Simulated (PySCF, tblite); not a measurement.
# C6H5BrOS: geometry, infrared bands and NMR shifts

Wanted: the infrared bands and NMR shifts of C6H5BrOS (`Cc1ccsc1C(=O)Br`), by calculation.

The runs use tblite 0.8.0 and PySCF 2.14.0, with density-fitted response routines of our own; the level of theory stands in each step. All values are computed, except where a source is named. Atoms are numbered from 0 throughout.

## (1) Starting geometry

14 atoms, charge 0, multiplicity 1; geometry from: force field or distance geometry start.

Bonds of the start (Å): C0–C1 1.49, C1–C2 1.45, C2–C3 1.38, C3–S4 1.70, S4–C5 1.72, C5–C6 1.45, C6–O7 1.22, C6–Br8 1.92, C5–C1 1.39, C0–H9 1.11, C0–H10 1.10, C0–H11 1.09, C2–H12 1.07, C3–H13 1.09.

## (2) Geometry optimisation with GFN2-xTB

The job: settings as JSON, then the geometry in Å.

```
{"job": {"kind": "relax", "xc": "GFN2-xTB", "basis": "xTB"}, "charge": 0, "multiplicity": 1}
C     -0.958300    -1.496000     0.199200
C      0.077700    -0.438800    -0.004100
C      1.482000    -0.750100    -0.175200
C      2.243300     0.386900    -0.345300
S      1.309000     1.798500    -0.258300
C     -0.154300     0.930700    -0.023600
C     -1.428600     1.612500     0.127600
O     -2.499600     1.054100     0.312600
Br    -1.548300     3.524100     0.067100
H     -1.469400    -1.364700     1.170400
H     -1.718300    -1.441900    -0.598700
H     -0.533600    -2.500200     0.183300
H      1.880100    -1.747700    -0.183600
H      3.317700     0.432000    -0.493500
```

Launch:

```sh
> OMP_NUM_THREADS=1 python probes_run.py task.json out
```

One launch serves the whole session: the jobs run in the order shown.

Log:

```text
step      E/eV     max force
  0    -728.52794    2.493
  1    -728.59953    2.622
  2    -728.65490    0.694
  3    -728.68379    0.626
  4    -728.71028    0.459
  5    -728.72172    0.434
  6    -728.73268    0.369
  7    -728.74058    0.278
  8    -728.74461    0.148
  9    -728.74629    0.133
 10    -728.74749    0.130
 11    -728.74836    0.102
 12    -728.74894    0.066
 13    -728.74936    0.065
 14    -728.74985    0.077
 15    -728.75044    0.093
 16    -728.75095    0.070
 17    -728.75124    0.038
 18    -728.75140    0.038
 19    -728.75151    0.031
 20    -728.75160    0.022
 21    -728.75165    0.016
 22    -728.75167    0.016
 23    -728.75169    0.010
```

Hardware: 1 thread of Arm Neoverse V1, shared host.

Along the way:

| step | energy from step 0 (eV) | largest force (eV/Å) |
| --- | --- | --- |
| 0 | 0.0000 | 2.4933 |
| 1 | -0.0716 | 2.6216 |
| 2 | -0.1270 | 0.6943 |
| 3 | -0.1559 | 0.6259 |
| 4 | -0.1823 | 0.4587 |
| 5 | -0.1938 | 0.4343 |
| 6 | -0.2047 | 0.3685 |
| 7 | -0.2126 | 0.2778 |
| 8 | -0.2167 | 0.1480 |
| 9 | -0.2184 | 0.1329 |
| 10 | -0.2196 | 0.1304 |
| 11 | -0.2204 | 0.1025 |
| 12 | -0.2210 | 0.0659 |
| 13 | -0.2214 | 0.0651 |
| 14 | -0.2219 | 0.0774 |
| 15 | -0.2225 | 0.0935 |
| 16 | -0.2230 | 0.0703 |
| 17 | -0.2233 | 0.0375 |
| 18 | -0.2235 | 0.0379 |
| 19 | -0.2236 | 0.0308 |
| 20 | -0.2237 | 0.0221 |
| 21 | -0.2237 | 0.0162 |
| 22 | -0.2237 | 0.0157 |
| 23 | -0.2238 | 0.0095 |

Close pairs (by a distance rule), those that changed most:

| bond | before (Å) | after (Å) | change (Å) |
| --- | --- | --- | --- |
| C6–Br8 | 1.916 | 1.997 | +0.080 |
| C1–C2 | 1.449 | 1.405 | -0.043 |
| C6–O7 | 1.222 | 1.188 | -0.034 |
| C5–C6 | 1.453 | 1.424 | -0.030 |
| S4–C5 | 1.717 | 1.735 | +0.018 |
| C0–H9 | 1.105 | 1.090 | -0.016 |
| C0–H10 | 1.103 | 1.090 | -0.014 |
| C2–C3 | 1.379 | 1.365 | -0.014 |

The end geometry stands in the next job.

## (3) Vibrational analysis with GFN2-xTB

The job: settings as JSON, then the geometry in Å.

```
{"job": {"kind": "ir", "xc": "GFN2-xTB", "basis": "xTB"}, "charge": 0, "multiplicity": 1}
C     -0.960302    -1.491146     0.199478
C      0.086776    -0.455832     0.005988
C      1.454298    -0.724267    -0.176237
C      2.205867     0.404733    -0.332783
S      1.284010     1.835743    -0.265313
C     -0.164022     0.912151    -0.018613
C     -1.446721     1.509139     0.138533
O     -2.504341     0.995741     0.312006
Br    -1.373904     3.502117     0.041683
H     -1.472161    -1.337541     1.148909
H     -1.716561    -1.412902    -0.580903
H     -0.523697    -2.485962     0.181227
H      1.864413    -1.718277    -0.190474
H      3.265666     0.465830    -0.485667
```

Log:

```text
mode    cm-1     km/mol
  1      48.4      0.12
  2      88.3      1.10
  3     113.0      0.18
  4     131.5      0.23
  5     203.2      1.12
  6     237.9      0.01
  7     317.1      2.72
  8     376.1      1.02
  9     412.8      0.78
 10     435.6      3.45
 11     547.4     28.15
 12     555.8      9.50
 13     619.1     10.65
 14     655.3      7.71
 15     766.8     12.46
 16     779.8    109.48
 17     847.3      3.38
 18     854.7     27.14
 19     961.2      0.77
 20    1020.3      9.48
 21    1040.1      1.81
 22    1084.4      5.49
 23    1198.9     43.35
 24    1221.2    137.08
 25    1396.2    108.99
 26    1403.2     67.30
 27    1407.9     15.72
 28    1451.6      8.13
 29    1469.4      1.25
 30    1514.4    126.79
 31    1804.1    433.74
 32    3006.2      4.77
 33    3025.3      3.58
 34    3051.1     14.82
 35    3132.1     10.87
 36    3161.6      1.00
```

The strongest bands and the atoms that carry them (share of the mass-weighted mode):

| cm⁻¹ | km/mol | atoms |
| --- | --- | --- |
| 547 | 28.1 | S4 43 %, C0 17 %, C6 12 % |
| 780 | 109.5 | C6 49 %, C2 18 % |
| 1199 | 43.4 | H12 45 %, H13 16 %, C3 14 %, C1 12 % |
| 1221 | 137.1 | C5 48 %, C1 13 %, C6 12 % |
| 1396 | 109.0 | H9 15 %, H10 15 %, H11 15 %, C2 13 % |
| 1403 | 67.3 | C1 18 %, C2 17 %, H10 15 %, H9 15 % |
| 1514 | 126.8 | C1 32 %, C2 28 %, C5 19 %, C3 14 % |
| 1804 | 433.7 | C6 61 %, O7 37 % |

## (4) NMR shieldings: PBE0/pcSseg-1

Same as in step 3 but for these lines:

```diff
@@ -1,2 +1,2 @@
-{"job": {"kind": "ir", "xc": "GFN2-xTB", "basis": "xTB"}, "charge": 0, "multiplicity": 1}
+{"job": {"kind": "nmr", "xc": "PBE0", "basis": "pcSseg-1"}, "charge": 0, "multiplicity": 1}
 C     -0.960302    -1.491146     0.199478
```

With the program's defaults for keys left out, this is: GIAO PBE0/pcSseg-1 NMR shielding, non-relativistic, gas phase.

Log:

```text
coarse grid: 62272 points
cycle   1  E = -3277.9631419643  dE =  5.259e-01  |g| = 1.050e+00  |ddm| = 4.158e+00
cycle   2  E = -3277.2717780736  dE =  6.914e-01  |g| = 2.060e+00  |ddm| = 2.641e+00
cycle   3  E = -3278.0738292415  dE = -8.021e-01  |g| = 3.873e-01  |ddm| = 2.355e+00
cycle   4  E = -3278.1013129787  dE = -2.748e-02  |g| = 1.322e-01  |ddm| = 5.252e-01
cycle   5  E = -3278.1047504115  dE = -3.437e-03  |g| = 6.455e-02  |ddm| = 2.054e-01
cycle   6  E = -3278.1057306136  dE = -9.802e-04  |g| = 2.144e-02  |ddm| = 9.045e-02
cycle   7  E = -3278.1058465574  dE = -1.159e-04  |g| = 4.675e-03  |ddm| = 2.344e-02
cycle   8  E = -3278.1058508331  dE = -4.276e-06  |g| = 1.830e-03  |ddm| = 5.706e-03
final grid: 130136 points
cycle   9  E = -3278.1059317379  dE =  1.854e-06  |g| = 3.257e-03  |ddm| = 5.725e-03
cycle  10  E = -3278.1059236346  dE =  8.103e-06  |g| = 6.387e-03  |ddm| = 9.883e-03
cycle  11  E = -3278.1059344958  dE = -1.086e-05  |g| = 5.482e-04  |ddm| = 6.915e-03
cycle  12  E = -3278.1059345614  dE = -6.556e-08  |g| = 9.576e-05  |ddm| = 5.964e-04
cycle  13  E = -3278.1059345634  dE = -2.074e-09  |g| = 1.592e-05  |ddm| = 1.063e-04
cycle  14  E = -3278.1059345635  dE = -3.547e-11  |g| = 1.247e-05  |ddm| = 3.214e-05
converged SCF energy = -3278.1059345635

GIAO shielding tensors (ppm)
atom      isotropic    diamagn.    paramagn.     s11        s22        s33       span
  0 C      166.028     244.861     -78.832    151.791    164.357    181.937     30.146
  1 C       28.619     257.945    -229.326    -40.578    -23.734    150.170    190.748
  2 C       49.951     251.053    -201.103    -23.634     44.490    128.996    152.630
  3 C       37.301     261.829    -224.528    -64.078     26.940    149.041    213.118
  4 S      233.929    1055.358    -821.429    106.473    233.884    361.430    254.957
  5 C       44.964     267.192    -222.228    -16.304     59.798     91.398    107.702
  6 C       13.770     240.681    -226.911    -75.332     38.313     78.328    153.660
  7 O     -235.735     399.762    -635.497   -641.122   -264.547    198.463    839.585
  8 Br    1595.313    3124.004   -1528.691    880.757   1060.719   2844.463   1963.706
  9 H       28.874      28.614       0.260     23.910     28.260     34.452     10.542
 10 H       28.877      28.611       0.266     23.915     28.257     34.458     10.544
 11 H       29.214      28.864       0.351     23.488     28.677     35.478     11.990
 12 H       24.596      31.851      -7.255     21.163     25.572     27.052      5.889
 13 H       24.109      30.178      -6.070     21.783     23.521     27.022      5.238
```

It took 46 s on 1 thread of Arm Neoverse V1, shared host; peak memory 0.9 GiB.

Shifts follow as δ = σ(reference) − σ, with reference shieldings (ppm) from runs at the same level and on the same kind of geometry: 1H TMS 31.72, 13C TMS 186.9, 17O H2O 336.1, 33S CS2 504, 79Br HBr 2622. The references are single molecules in the gas phase, so shifts against H2O, NH3, PH3, H3PO4 or CFCl3 are not on the usual liquid scales and can be off by tens of ppm. Atoms listed in one row are averaged.

| atoms | environment | σ (ppm) | δ (ppm) | δ scaled to CDCl3 |
| --- | --- | --- | --- | --- |
| C6 | carbonyl carbon | 13.8 | 173.2 | 152.2 |
| C1 | substituted aromatic carbon | 28.6 | 158.3 | 152.6 |
| C3 | aromatic CH next to the ring sulfur | 37.3 | 149.6 | 139.7 |
| C5 | substituted aromatic carbon next to the ring sulfur | 45.0 | 142.0 | 132.2 |
| C2 | aromatic CH | 50.0 | 137.0 | 131.8 |
| C0 | methyl carbon on an aromatic ring | 166.0 | 20.9 | 18.5 |
| H13 | hydrogen on an aromatic CH next to the ring sulfur | 24.11 | 7.61 | 7.28 |
| H12 | hydrogen on an aromatic CH | 24.60 | 7.12 | 6.82 |
| H9, H10, H11 | hydrogen on a methyl carbon on an aromatic ring | 28.99 | 2.73 | 2.68 |
| S4 | aromatic ring sulfur | 234 | 270 | – |
| O7 | carbonyl oxygen | -235.7 | 571.8 | – |
| Br8 | bromine bonded to C | 1595 | 1027 | – |

The scaled column applies a straight-line fit of computed shieldings to shifts measured in CDCl3, with any fitted terms for Cl, Br or S neighbours (root-mean-square error 0.16 ppm for H, 1.9 ppm for C).

Charges from the same density, by scheme (e):

| atoms | Mulliken | IAO | Hirshfeld | ESP fit |
| --- | --- | --- | --- | --- |
| C0 | -0.07 | -0.43 | -0.11 | -0.70 |
| C1 | -0.19 | 0.05 | 0.02 | 0.62 |
| C2 | -0.01 | -0.19 | -0.07 | -0.56 |
| C3 | -0.23 | -0.29 | -0.06 | -0.08 |
| S4 | 0.41 | 0.40 | 0.13 | 0.05 |
| C5 | -0.39 | -0.24 | -0.06 | -0.31 |
| C6 | 0.34 | 0.32 | 0.15 | 0.37 |
| O7 | -0.30 | -0.35 | -0.18 | -0.34 |
| Br8 | -0.21 | -0.12 | -0.10 | -0.12 |

Mayer bond orders: C0–C1 1.11, C1–C2 1.33, C2–C3 1.52, C3–S4 1.21, S4–C5 1.13, C5–C6 1.01, C6–O7 2.02, C6–Br8 0.94, C5–C1 1.37.

Ring of atoms C1, C2, C3, S4, C5: NICS(0) -11.1, NICS(1) -10.6, NICS(1)zz -22.9 ppm (means of both faces).

## (5) Summary of results

| quantity | value |
| --- | --- |
| strongest single infrared mode (GFN2-xTB) | 1804 cm⁻¹, 434 km/mol |
| zero-point energy (GFN2-xTB) | 57.7 kcal/mol |
| 13C shifts against TMS (PBE0/pcSseg-1) | 173.2, 158.3, 149.6, 142.0, 137.0, 20.9 ppm |
| 1H shifts against TMS (PBE0/pcSseg-1, means over atoms taken as alike) | 7.61, 7.12, 2.73 ppm |
| 33S shifts against CS2 (PBE0/pcSseg-1) | 270 ppm |
| 17O shifts against H2O (PBE0/pcSseg-1) | 571.8 ppm |
| 79Br shifts against HBr (PBE0/pcSseg-1) | 1027 ppm |

**Reading.** Over 23 steps the energy fell by 0.224 eV; of the close pairs, C6–Br8 changed most, 1.916 to 1.997 Å. No mode is imaginary among the 36: a minimum at this level. The strongest single mode, at 1804 cm⁻¹, moves mainly C6 and O7. GFN2-xTB is a fitted tight-binding method: band positions and strengths are rough. Its intensities can rank the bands wrongly. C6 stands next to heavy halogen, whose spin-orbit shielding this run leaves out, so the computed shift lies too far downfield, most of all for carbon beside Br or I. At PBE0/pcSseg-1: The widest tensor belongs to Br8: span 1964 ppm, with a paramagnetic part of -1529 ppm. NICS(1)zz of -23 ppm above the planar ring from C1 marks a diatropic (aromatic) ring current. Spin-orbit coupling is left out, which matters for shieldings and couplings at and beside the heavy atoms.
